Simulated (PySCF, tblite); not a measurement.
# C₉H₂₁O₂ radical, a radical with neighbours: infrared bands and interaction energy, part 4 of 4

tblite 0.8.0 and PySCF 2.14.0. Atoms count from 0, parts from 1. The steps go on from the part before.

## (7) Counterpoise and decomposition: minimum 2 of the search, PBE0-D3(BJ)/def2-SVP

What the job is given:

```
{"job": {"kind": "inter", "xc": "PBE0", "basis": "def2-SVP", "disp": "d3bj"}, "charge": 0, "multiplicity": 2, "parts": [{"atoms": "0-13", "charge": 0, "multiplicity": 2}, {"atoms": "14-22", "charge": 0, "multiplicity": 1}, {"atoms": "23-31", "charge": 0, "multiplicity": 1}]}
C     -1.081135    -1.316255    -0.763373
C     -0.686364    -0.076105    -0.308522
C     -1.547542     0.759148     0.377077
C      0.738728     0.376765    -0.538744
C      1.635475    -0.032144     0.633102
H     -2.086836    -1.679294    -0.605685
H     -0.410155    -1.965002    -1.305982
H     -2.576115     0.480277     0.555986
H     -1.239002     1.736508     0.713866
H      0.767235     1.464506    -0.645700
H      1.127115    -0.067821    -1.460125
H      1.644378    -1.116732     0.749009
H      1.271239     0.412347     1.559610
H      2.655868     0.311096     0.461271
C      0.063506     4.655283     0.222096
O      0.542387     3.478547     0.833558
C      1.113068     3.676703     2.108940
H     -0.357227     4.366279    -0.742890
H     -0.719550     5.130530     0.829814
H      0.874385     5.379712     0.060587
H      0.381667     4.099560     2.811608
H      1.982879     4.346772     2.055775
H      1.435019     2.699017     2.471496
C     -1.197507    -0.658679     3.488613
O     -0.804486     0.094680     4.613045
C     -1.146548    -0.483168     5.851242
H     -0.927998    -0.077006     2.603777
H     -0.681125    -1.628692     3.452289
H     -2.282791    -0.833890     3.481356
H     -0.667885    -1.464101     5.984101
H     -2.234847    -0.607227     5.948648
H     -0.792850     0.195618     6.629996
```

Method: PBE0-D3(BJ)/def2-SVP interaction energy, counterpoise and uncorrected, gas phase.

Standard output:

```text
part 1, own basis, geometry of the cluster
coarse grid: 11016 points
cycle   1  E = -195.4356454014  dE =  3.153e-01  |g| = 2.296e-01  |ddm| = 2.576e+00
cycle   2  E = -195.4405529899  dE = -4.908e-03  |g| = 2.304e-01  |ddm| = 5.335e-01
cycle   3  E = -195.4702694282  dE = -2.972e-02  |g| = 2.841e-02  |ddm| = 2.785e-01
cycle   4  E = -195.4708371792  dE = -5.678e-04  |g| = 1.950e-02  |ddm| = 4.875e-02
cycle   5  E = -195.4711515050  dE = -3.143e-04  |g| = 5.784e-03  |ddm| = 2.695e-02
cycle   6  E = -195.4712123465  dE = -6.084e-05  |g| = 2.961e-03  |ddm| = 1.637e-02
cycle   7  E = -195.4712219197  dE = -9.573e-06  |g| = 9.882e-04  |ddm| = 7.275e-03
final grid: 104392 points
cycle   8  E = -195.5013663522  dE = -2.627e-05  |g| = 4.902e-03  |ddm| = 1.888e-02
cycle   9  E = -195.5013640325  dE =  2.320e-06  |g| = 5.379e-03  |ddm| = 1.181e-02
cycle  10  E = -195.5013800215  dE = -1.599e-05  |g| = 5.878e-04  |ddm| = 6.405e-03
cycle  11  E = -195.5013801930  dE = -1.715e-07  |g| = 7.738e-05  |ddm| = 5.720e-04
cycle  12  E = -195.5013801978  dE = -4.828e-09  |g| = 3.240e-05  |ddm| = 1.344e-04
cycle  13  E = -195.5013801987  dE = -9.214e-10  |g| = 1.867e-05  |ddm| = 6.146e-05
converged SCF energy = -195.5013801987

part 2, own basis, geometry of the cluster
coarse grid: 6984 points
cycle   1  E = -154.6493477178  dE =  1.224e-01  |g| = 4.886e-01  |ddm| = 2.697e+00
cycle   2  E = -154.6003776858  dE =  4.897e-02  |g| = 7.097e-01  |ddm| = 1.105e+00
cycle   3  E = -154.6964978790  dE = -9.612e-02  |g| = 4.511e-02  |ddm| = 6.815e-01
cycle   4  E = -154.6968409129  dE = -3.430e-04  |g| = 1.654e-02  |ddm| = 4.009e-02
cycle   5  E = -154.6969081577  dE = -6.724e-05  |g| = 3.934e-03  |ddm| = 1.769e-02
cycle   6  E = -154.6969116826  dE = -3.525e-06  |g| = 2.708e-04  |ddm| = 3.488e-03
final grid: 65856 points
cycle   7  E = -154.7247678601  dE = -1.033e-05  |g| = 9.103e-03  |ddm| = 1.733e-02
cycle   8  E = -154.7247555576  dE =  1.230e-05  |g| = 1.231e-02  |ddm| = 1.405e-02
cycle   9  E = -154.7247848316  dE = -2.927e-05  |g| = 1.056e-03  |ddm| = 8.237e-03
cycle  10  E = -154.7247850908  dE = -2.592e-07  |g| = 5.153e-05  |ddm| = 1.082e-03
cycle  11  E = -154.7247850913  dE = -4.940e-10  |g| = 1.400e-05  |ddm| = 4.968e-05
converged SCF energy = -154.7247850913

part 3, own basis, geometry of the cluster
coarse grid: 6984 points
cycle   1  E = -154.6497208182  dE =  1.244e-01  |g| = 4.877e-01  |ddm| = 2.697e+00
cycle   2  E = -154.6012429104  dE =  4.848e-02  |g| = 7.073e-01  |ddm| = 1.103e+00
cycle   3  E = -154.6966772010  dE = -9.543e-02  |g| = 4.493e-02  |ddm| = 6.795e-01
cycle   4  E = -154.6970171050  dE = -3.399e-04  |g| = 1.641e-02  |ddm| = 3.976e-02
cycle   5  E = -154.6970832133  dE = -6.611e-05  |g| = 3.944e-03  |ddm| = 1.758e-02
cycle   6  E = -154.6970867612  dE = -3.548e-06  |g| = 2.709e-04  |ddm| = 3.501e-03
final grid: 65856 points
cycle   7  E = -154.7248666881  dE = -1.146e-05  |g| = 9.142e-03  |ddm| = 1.825e-02
cycle   8  E = -154.7248542863  dE =  1.240e-05  |g| = 1.236e-02  |ddm| = 1.409e-02
cycle   9  E = -154.7248837599  dE = -2.947e-05  |g| = 1.048e-03  |ddm| = 8.272e-03
cycle  10  E = -154.7248840156  dE = -2.557e-07  |g| = 5.112e-05  |ddm| = 1.074e-03
cycle  11  E = -154.7248840161  dE = -4.928e-10  |g| = 1.384e-05  |ddm| = 4.979e-05
converged SCF energy = -154.7248840161

part 1, own basis, relaxed alone: E = -195.5013832601 (as before)

part 2, own basis, relaxed alone: E = -154.7248704269 (as before)

part 3, own basis, relaxed alone: E = -154.7248704269 (as before)

cluster
final grid: 236104 points
cycle   1  E = -504.9566748108  dE = -7.876e-03  |g| = 2.013e-02  |ddm| = 4.734e-01
cycle   2  E = -504.9566164019  dE =  5.841e-05  |g| = 2.607e-02  |ddm| = 6.430e-02
cycle   3  E = -504.9569241325  dE = -3.077e-04  |g| = 3.560e-03  |ddm| = 2.958e-02
cycle   4  E = -504.9569297834  dE = -5.651e-06  |g| = 1.008e-03  |ddm| = 4.921e-03
cycle   5  E = -504.9569303452  dE = -5.618e-07  |g| = 4.116e-04  |ddm| = 1.777e-03
cycle   6  E = -504.9569304418  dE = -9.655e-08  |g| = 1.140e-04  |ddm| = 5.860e-04
cycle   7  E = -504.9569304521  dE = -1.029e-08  |g| = 7.083e-05  |ddm| = 2.010e-04
cycle   8  E = -504.9569304563  dE = -4.259e-09  |g| = 2.297e-05  |ddm| = 1.209e-04
cycle   9  E = -504.9569304569  dE = -5.261e-10  |g| = 8.546e-06  |ddm| = 4.788e-05
converged SCF energy = -504.9569304569

part 1 in the basis of the cluster
final grid: 236104 points
cycle   1  E = -195.5022138242  dE = -8.381e-04  |g| = 2.018e-03  |ddm| = 1.316e-01
cycle   2  E = -195.5022198671  dE = -6.043e-06  |g| = 1.073e-03  |ddm| = 8.582e-03
cycle   3  E = -195.5022203560  dE = -4.889e-07  |g| = 6.757e-04  |ddm| = 2.084e-03
cycle   4  E = -195.5022206102  dE = -2.542e-07  |g| = 1.861e-04  |ddm| = 9.047e-04
cycle   5  E = -195.5022206300  dE = -1.983e-08  |g| = 3.301e-05  |ddm| = 2.307e-04
cycle   6  E = -195.5022206317  dE = -1.698e-09  |g| = 2.738e-05  |ddm| = 8.584e-05
cycle   7  E = -195.5022206325  dE = -7.875e-10  |g| = 8.840e-06  |ddm| = 5.706e-05
converged SCF energy = -195.5022206325

part 2 in the basis of the cluster
final grid: 236104 points
cycle   1  E = -154.7283497036  dE = -3.560e-03  |g| = 1.768e-02  |ddm| = 4.034e-01
cycle   2  E = -154.7283514112  dE = -1.708e-06  |g| = 2.218e-02  |ddm| = 4.233e-02
cycle   3  E = -154.7284440847  dE = -9.267e-05  |g| = 2.859e-03  |ddm| = 2.081e-02
cycle   4  E = -154.7284455279  dE = -1.443e-06  |g| = 1.075e-03  |ddm| = 3.461e-03
cycle   5  E = -154.7284458231  dE = -2.952e-07  |g| = 7.405e-05  |ddm| = 1.050e-03
cycle   6  E = -154.7284458246  dE = -1.539e-09  |g| = 1.137e-05  |ddm| = 1.013e-04
cycle   7  E = -154.7284458246  dE = -3.939e-11  |g| = 1.729e-06  |ddm| = 1.959e-05
converged SCF energy = -154.7284458246

part 3 in the basis of the cluster
final grid: 236104 points
cycle   1  E = -154.7253690842  dE = -4.837e-04  |g| = 2.033e-03  |ddm| = 2.224e-01
cycle   2  E = -154.7253712795  dE = -2.195e-06  |g| = 1.389e-03  |ddm| = 1.177e-02
cycle   3  E = -154.7253715621  dE = -2.826e-07  |g| = 7.733e-04  |ddm| = 1.874e-03
cycle   4  E = -154.7253716723  dE = -1.102e-07  |g| = 1.202e-04  |ddm| = 6.841e-04
cycle   5  E = -154.7253716758  dE = -3.457e-09  |g| = 1.239e-05  |ddm| = 1.069e-04
cycle   6  E = -154.7253716758  dE = -3.735e-11  |g| = 2.016e-06  |ddm| = 1.301e-05
converged SCF energy = -154.7253716758

Interaction energy (kcal/mol)
  counterpoise       -4.228
  uncorrected        -7.358
  dispersion part    -3.668
  deformation         0.055
  binding            -4.173

Decomposition of the uncorrected value (kcal/mol)
  electrostatic      -3.896
  Pauli               5.309
  orbital            -5.103
  dispersion         -3.668

Charge of each part in the cluster: -0.006 0.009 -0.004
```

It took 4.2 min on 1 thread of Arm Neoverse N1, shared host; peak memory 1 GiB.

In short: -4.23 kcal/mol with counterpoise, basis-set superposition error 3.13.

## (8) Comparing the runs

Energies in kcal/mol, with wall time:

```csv
run,counterpoise,BSSE,electrostatic,Pauli,orbital,dispersion,time
PBE0-D3(BJ)/def2-SVP,-4.41,5.26,-4.38,6.68,-6.96,-5.01,8.1 min
BLYP-D3(BJ)/def2-SVP,-4.19,7.07,-4.32,10.90,-8.89,-8.96,4.1 min
PBE0/6-31++G**,-0.10,0.97,-7.14,9.39,-3.32,–,9.6 min
"minimum 2 of the search, PBE0-D3(BJ)/def2-SVP",-4.23,3.13,-3.90,5.31,-5.10,-3.67,4.2 min
```

## (9) Outcome

What follows sums up all 4 parts.

| quantity | value |
| --- | --- |
| binding energy (GFN1-xTB) | -6.49 kcal/mol |
| strongest single infrared mode (GFN1-xTB) | 1202 cm⁻¹ |
| interaction energy, counterpoise (PBE0-D3(BJ)/def2-SVP) | -4.41 kcal/mol |
| superposition error | 5.26 kcal/mol |
| binding energy (with deformation) | -4.24 kcal/mol |
| ΔG of binding, 298 K, 1 atm (xTB thermal terms) | +17.7 kcal/mol |
| range of the interaction energy over the runs of this table | -4.41 to -0.10 kcal/mol |

In words: At its xTB geometry the search ends with the contact H31···O15 (weak hydrogen bond, 2.51 Å); 3 starts can't prove it the lowest minimum. Further contacts there: H8···O15 (weak hydrogen bond, 2.52 Å). No mode is imaginary at GFN1-xTB; the softest lies at 16 cm⁻¹. The attractive terms split as orbital 43 %, dispersion 31 %, electrostatic 27 %, against 6.68 kcal/mol of Pauli repulsion. The terms sum to the uncorrected energy, so the orbital term holds the superposition error. The superposition error is 119 % of the corrected value, so this basis is small for the task. Pairs sum to -4.62 kcal/mol; the many-body rest, +0.21, is anticooperative. With harmonic xTB thermal terms the free energy of binding in the gas phase is about +17.7 kcal/mol; soft modes make that rough. The geometry is that of tight binding, not a minimum at this level, so the binding values are rough. The interaction energy runs from -4.41 (PBE0-D3(BJ)/def2-SVP) to -0.10 kcal/mol (PBE0/6-31++G**). Some runs hold a dispersion term and some don't.
